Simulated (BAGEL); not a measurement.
# CH5Ge (SMILES [CH2][GeH3]) at ROHF/6-31G(d) (density fitting with qzvpp-jkfit, spherical functions)

Aim: the energy change on altering one bond length of CH5Ge at ROHF/6-31G* (density fitting with qzvpp-jkfit, spherical functions), from 2 runs. 

The calculation is run with BAGEL 1.2.2.

3 further runs of the same task are left out: 2 that didn't finish, 1 set aside as unsound or not needed. Runs told in other sessions of the task aren't counted.

## Step 1: The structure to begin with

The species is CH5Ge (7 atoms), meant as a doublet with charge 0. As SMILES, `[CH2][GeH3]`. Geometry: relaxed at PBE0-D4/def2-TZVP.

Bond lengths: C1–Ge2 1.919 Å, C1–H3 1.084 Å, C1–H4 1.084 Å, Ge2–H5 1.538 Å, Ge2–H6 1.543 Å, Ge2–H7 1.537 Å. Angles: C1–Ge2–H5 110.1°, C1–Ge2–H6 110.8°, C1–Ge2–H7 110.0°, Ge2–C1–H3 122.0°, Ge2–C1–H4 122.0°, H5–Ge2–H6 108.0°, H5–Ge2–H7 109.6°, H6–Ge2–H7 108.2°, H3–C1–H4 116.0°.

## Step 2: The energy at ROHF/6-31G(d) (density fitting with qzvpp-jkfit, spherical functions)

The input, job.json:

```json
{ "bagel": [

{
  "title": "molecule",
  "basis": "6-31gs.json",
  "df_basis": "qzvpp-jkfit",
  "angstrom": true,
  "geometry": [
    { "atom": "C", "xyz": [   -0.235900,   -1.139500,    0.109200 ] },
    { "atom": "Ge", "xyz": [    0.174700,    0.724600,   -0.092900 ] },
    { "atom": "H", "xyz": [   -1.173800,   -1.561300,   -0.234100 ] },
    { "atom": "H", "xyz": [    0.439600,   -1.826300,    0.606600 ] },
    { "atom": "H", "xyz": [   -0.432200,    1.260700,   -1.400600 ] },
    { "atom": "H", "xyz": [   -0.409600,    1.545200,    1.075500 ] },
    { "atom": "H", "xyz": [    1.698500,    0.928700,   -0.109300 ] }
  ]
},
{
  "title": "rohf",
  "nopen": 1
},
{
  "title": "print",
  "file": "orbitals.molden",
  "orbitals": true
}

]}
```

The basis set 6-31G* is read from a file made from the Basis Set Exchange's data (not shown).

On the command line:

```
$ BAGEL_NUM_THREADS=1 BAGEL job.json > job.out
```

What it wrote:

```text
* using 1 threads per process

  ===============================================================
  ===============================================================

  *** Geometry ***

  { "atom" : "C", "xyz" : [     -0.445786,     -2.153343,      0.206358 ] },
  { "atom" : "Ge", "xyz" : [      0.330135,      1.369296,     -0.175556 ] },
  { "atom" : "H", "xyz" : [     -2.218161,     -2.950429,     -0.442385 ] },
  { "atom" : "H", "xyz" : [      0.830724,     -3.451207,      1.146308 ] },
  { "atom" : "H", "xyz" : [     -0.816740,      2.382378,     -2.646750 ] },
  { "atom" : "H", "xyz" : [     -0.774032,      2.920005,      2.032400 ] },
  { "atom" : "H", "xyz" : [      3.209700,      1.754989,     -0.206547 ] },

  Number of auxiliary basis functions:      431

  Since a DF basis is specified, we compute 2- and 3-index integrals:
    o Being stored without compression. Storage requirement is 0.011 GB

  Number of basis functions:       56
  Number of electrons      :       43

    * METHOD: MOLECULE                             0.18

  *** Open-shell HF ***

  === Nuclear Repulsion ===
   109.7208259612

      * DIIS with orbital gradients will be used.

  === ROHF iteration (6-31gs.json) ===
      0      -2115.73381356          0.02359976           0.07
      1      -2115.77900738          0.00784900           0.07
      2      -2115.78499668          0.00344183           0.07
      3      -2115.78590837          0.00090004           0.07
      4      -2115.78603223          0.00029493           0.07
      5      -2115.78605440          0.00007299           0.07
      6      -2115.78605706          0.00001425           0.06
      7      -2115.78605811          0.00000505           0.07
      8      -2115.78605825          0.00000133           0.07
      9      -2115.78605825          0.00000079           0.07
     10      -2115.78605825          0.00000044           0.07
     11      -2115.78605825          0.00000016           0.06
     12      -2115.78605825          0.00000005           0.07
     13      -2115.78605826          0.00000001           0.06
     14      -2115.78605826          0.00000000           0.07
    * SCF iteration converged.

    * S^2 (ROHF) is 0.7500

    * Permanent dipole moment:
           (    0.049581,     0.238793,    -0.026070) a.u.

    * METHOD: ROHF                                 1.16

    * METHOD: PRINT                                0.01

  ===============================================================
```

It took 1.5 s on 1 thread of Arm Neoverse V1, shared host.

## Step 3: The distorted shape at the same level

The input, job.json:

```json
{ "bagel" : [

{
  "title" : "molecule",
  "basis" : "6-31gs.json",
  "df_basis" : "qzvpp-jkfit",
  "angstrom" : true,
  "geometry" : [
    { "atom" : "C", "xyz" : [   -0.144880,   -1.219902,    0.305324 ] },
    { "atom" : "Ge", "xyz" : [    0.265720,    0.644198,    0.103224 ] },
    { "atom" : "H", "xyz" : [   -1.082780,   -1.641702,   -0.037976 ] },
    { "atom" : "H", "xyz" : [    0.530620,   -1.906702,    0.802724 ] },
    { "atom" : "H", "xyz" : [   -0.432200,    1.260700,   -1.400600 ] },
    { "atom" : "H", "xyz" : [   -0.318580,    1.464798,    1.271624 ] },
    { "atom" : "H", "xyz" : [    1.789520,    0.848298,    0.086824 ] }
  ]
},
{ "title" : "rohf", "nopen" : 1 },
{ "title" : "print", "file" : "orbitals.molden", "orbitals" : true }

]}
```

The basis set 6-31G* is read from a file made from the Basis Set Exchange's data (not shown).

On the command line:

```
$ BAGEL_NUM_THREADS=1 BAGEL job.json > job.out
```

What it wrote:

```text
* using 1 threads per process

  ===============================================================
  ===============================================================

  *** Geometry ***

  { "atom" : "C", "xyz" : [     -0.273784,     -2.305281,      0.576979 ] },
  { "atom" : "Ge", "xyz" : [      0.502138,      1.217358,      0.195065 ] },
  { "atom" : "H", "xyz" : [     -2.046158,     -3.102367,     -0.071764 ] },
  { "atom" : "H", "xyz" : [      1.002726,     -3.603145,      1.516929 ] },
  { "atom" : "H", "xyz" : [     -0.816740,      2.382378,     -2.646750 ] },
  { "atom" : "H", "xyz" : [     -0.602029,      2.768067,      2.403021 ] },
  { "atom" : "H", "xyz" : [      3.381703,      1.603051,      0.164074 ] },

  Number of auxiliary basis functions:      431

  Since a DF basis is specified, we compute 2- and 3-index integrals:
    o Being stored without compression. Storage requirement is 0.011 GB

  Number of basis functions:       56
  Number of electrons      :       43

    * METHOD: MOLECULE                             0.18

  *** Open-shell HF ***

  === Nuclear Repulsion ===
   108.1744444120

      * DIIS with orbital gradients will be used.

  === ROHF iteration (6-31gs.json) ===
      0      -2115.71970754          0.02348888           0.07
      1      -2115.76572108          0.00800113           0.07
      2      -2115.77207845          0.00352760           0.07
      3      -2115.77305796          0.00091872           0.07
      4      -2115.77319547          0.00030138           0.06
      5      -2115.77322004          0.00007726           0.07
      6      -2115.77322309          0.00001531           0.07
      7      -2115.77322422          0.00000496           0.07
      8      -2115.77322438          0.00000089           0.06
      9      -2115.77322438          0.00000042           0.06
     10      -2115.77322438          0.00000022           0.06
     11      -2115.77322438          0.00000009           0.06
     12      -2115.77322438          0.00000003           0.06
     13      -2115.77322438          0.00000001           0.06
    * SCF iteration converged.

    * S^2 (ROHF) is 0.7500

    * Permanent dipole moment:
           (   -0.025592,     0.321333,    -0.200095) a.u.

    * METHOD: ROHF                                 1.07

    * METHOD: PRINT                                0.01

  ===============================================================
```

Wall time 1.4 s (1 thread of Arm Neoverse V1, shared host).

## Step 4: What came out

At ROHF/6-31G* (density fitting with qzvpp-jkfit, spherical functions):

| quantity | value |
| --- | --- |
| first shape: total energy | -2115.78606 Eh |
| first shape: dipole moment | 0.62 D |
| first shape: ⟨S²⟩ | 0.750 |
| distorted shape: total energy | -2115.77322 Eh |
| distorted shape: dipole moment | 0.96 D |
| distorted shape: ⟨S²⟩ | 0.750 |
| energy change with the Ge2–H5 bond stretched from 1.538 to 1.769 Å | 0.349 eV |

In words: With the Ge2–H5 bond stretched from 1.538 to 1.769 Å the energy rises by 0.35 eV (33.7 kJ/mol). The first shape isn't relaxed at this level, so the change isn't measured from a minimum.
